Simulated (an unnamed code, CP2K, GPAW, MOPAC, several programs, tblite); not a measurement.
## KH (CsCl type) from semi-empirical methods to plane-wave DFT

KH, CsCl type, relaxed with r2SCAN in the unnamed code, was computed with several methods. The symmetry is Pm-3m (No. 221, cubic); conventional cell a = 3.364 Å, 19.04 Å³ an atom. K has 8 H at 2.91 Å; H has 8 K at 2.91 Å. Values at 0 K without nuclear motion; spin polarisation is off, and the phase may be a hypothetical one.

```cif
data_structure
_symmetry_space_group_name_H-M 'P 1'
_symmetry_Int_Tables_number 1
_cell_length_a 3.3644
_cell_length_b 3.3644
_cell_length_c 3.3644
_cell_angle_alpha 90.000
_cell_angle_beta 90.000
_cell_angle_gamma 90.000
_cell_volume 38.08
loop_
_atom_site_label
_atom_site_type_symbol
_atom_site_fract_x
_atom_site_fract_y
_atom_site_fract_z
_atom_site_occupancy
K1 K 0.00000 0.00000 0.00000 1
H1 H 0.50000 0.50000 0.50000 1
```

Gaps and times are for a single point on this cell; volume and bulk modulus come from each method's own relaxation or energy curve at fixed shape. Times are rough, from shared hosts (Arm Neoverse V2), and each method has its own mesh and cell size. A dagger marks a closed or tiny gap in a crystal that DFT finds insulating: a failure of the method or a wrong SCF state. GFN1-xTB (tblite): levels, charges or heat of formation failed a check of plausibility, so no values are given. PM6 (MOPAC), PM7 (MOPAC), GFN1-xTB (tblite), GFN2-xTB (tblite) treat a cluster of cells at its zone centre, which samples few k points: where these miss a band edge, the gap comes out too large for that reason alone. Gaps from k meshes are read at a limited set of points (mesh, symmetry points, PBE's band edges), so each method's own least gap may be somewhat smaller. xTB and the PM methods were fitted mostly to molecules, and can miss a solid's gap by electronvolts. Minimal bases can be far off for gaps. PBE/DZVP lies far from plane-wave PBE here, an effect of basis or sampling. GLLB-SC's gap includes the derivative discontinuity. d marks a direct gap, i an indirect one (no mark: not told apart), a dash a value that wasn't computed or didn't pass its checks.

```
                              method              kind       gap (eV)  own volume (Å³/atom)  bulk modulus (GPa)  atoms computed  processor time
light PBE (260 eV and a coarse mesh)  light plane-wave         2.26 i                     –                   –               2          0.38 s
                         PM6 (MOPAC)    semi-empirical           7.31                     –                   –              54
                         PM7 (MOPAC)    semi-empirical           6.83                 19.05                  61              54
                                 PBE         semilocal         2.25 i                 19.83                  15               2           0.9 s
                   GFN1-xTB (tblite)     tight binding              –                     –                   –              54
                              r2SCAN         semilocal         2.81 i                 19.04                  17               2           2.5 s
                   GFN2-xTB (tblite)     tight binding           7.07                     –                   –              54
                      GLLB-SC (GPAW)   model potential           5.60                     –                   –               2
                      PBE/SZV (CP2K)       small basis  overlap 0.16†                     –                   –               2
                     PBE/DZVP (CP2K)       small basis         0.82 i                 18.12                  22               2
              PBE/single zeta (GPAW)       small basis         2.29 i                     –                   –               2
```

Against r2SCAN (2.81 eV) and with closed or daggered gaps left aside, the nearest gap at the points sampled is that of PBE/single zeta (GPAW) (-0.52 eV) and the farthest that of PM6 (MOPAC) (+4.50 eV). r2SCAN is only a yardstick of convenience: semilocal gaps usually lie below measured ones, which GLLB-SC and hybrids aim to mend.

Volumes against r2SCAN's: PM7 (MOPAC) 0.0 %, PBE +4.1 %, PBE/DZVP (CP2K) -4.8 %.
